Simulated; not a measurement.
Consider vertical energies of changing the electron count of CH6BBrSi, SMILES [SiH3]CBBr (the DFT code, driven from Python).

The script, `ip_ch6bbrsi.py`:
```python
"""Vertical ionisation energy and electron affinity of CH6BBrSi."""

import dft as az
from ase import Atoms


def energy_of(molecule, charge=0, unpaired=0):
    calc = (
        molecule.calculation()
        .basis(gaussian="def2-SVPD")
        .correlation("MP2")
    )
    if charge:
        calc = calc.charge(charge)
    if unpaired:
        calc = calc.spin("collinear", total=unpaired)
    return calc.run(threads=1).report["free_energy_ev"]


def main() -> None:
    atoms = Atoms(["Si", "C", "B", "Br", "H", "H", "H", "H", "H", "H"], positions=[
        [-1.3507, -0.0237, -0.0516],
        [0.3998, -0.6789, -0.0783],
        [1.424, 0.4676, 0.3229],
        [1.7394, 2.0277, -0.893],
        [-1.6691, 0.4762, 1.2943],
        [-2.2804, -1.1072, -0.4027],
        [-1.4859, 1.0683, -1.0272],
        [0.6412, -1.0536, -1.0942],
        [0.4808, -1.5145, 0.6472],
        [2.1008, 0.3381, 1.2825],
    ])
    ch6bbrsi = az.Crystal.molecule_from_ase(atoms)

    # total-energy differences at one geometry
    parent = energy_of(ch6bbrsi, 0, 0)
    cation = energy_of(ch6bbrsi, 1, 1)
    print(f"E(N)   = {parent:.5f} eV")
    print(f"E(N-1) = {cation:.5f} eV  (1 unpaired)")
    print(f"vertical ionisation energy {cation - parent:.3f} eV")
    anion = energy_of(ch6bbrsi, -1, 1)
    print(f"E(N+1) = {anion:.5f} eV  (1 unpaired)")
    print(f"vertical electron affinity {parent - anion:.3f} eV" + ("" if anion < parent else " (unbound in this basis)"))
    print(f"fundamental gap IP - EA = {cation + anion - 2 * parent:.3f} eV")


if __name__ == "__main__":
    main()
```

What does it cost to change the electron count at this fixed geometry?

At this unrelaxed geometry removing an electron costs 10.56 eV and an added one is unbound in this basis (by 0.14 eV).

The output:

```console
$ python ip_ch6bbrsi.py
E(N)   = -79663.02491 eV
E(N-1) = -79652.45992 eV  (1 unpaired)
vertical ionisation energy 10.565 eV
E(N+1) = -79662.88119 eV  (1 unpaired)
vertical electron affinity -0.144 eV (unbound in this basis)
fundamental gap IP - EA = 10.709 eV
```

Total energies depend on the basis set; only differences at equal settings carry meaning. The geometry is a force-field or estimated start, not a minimum of this method, and the basis set is short of its limit. All parts are taken at fixed geometry, without zero-point energy. At an unrelaxed start these energies can be a whole eV from those at the minimum, and a small affinity can change sign. A negative electron affinity means that the anion is unbound here; its size hangs on the basis and tends to about zero as the basis grows, and so does its part in any gap built on it. The whole script took 68 s on 1 thread of Arm Neoverse V1 (shared host), peak memory 0.64 GiB.
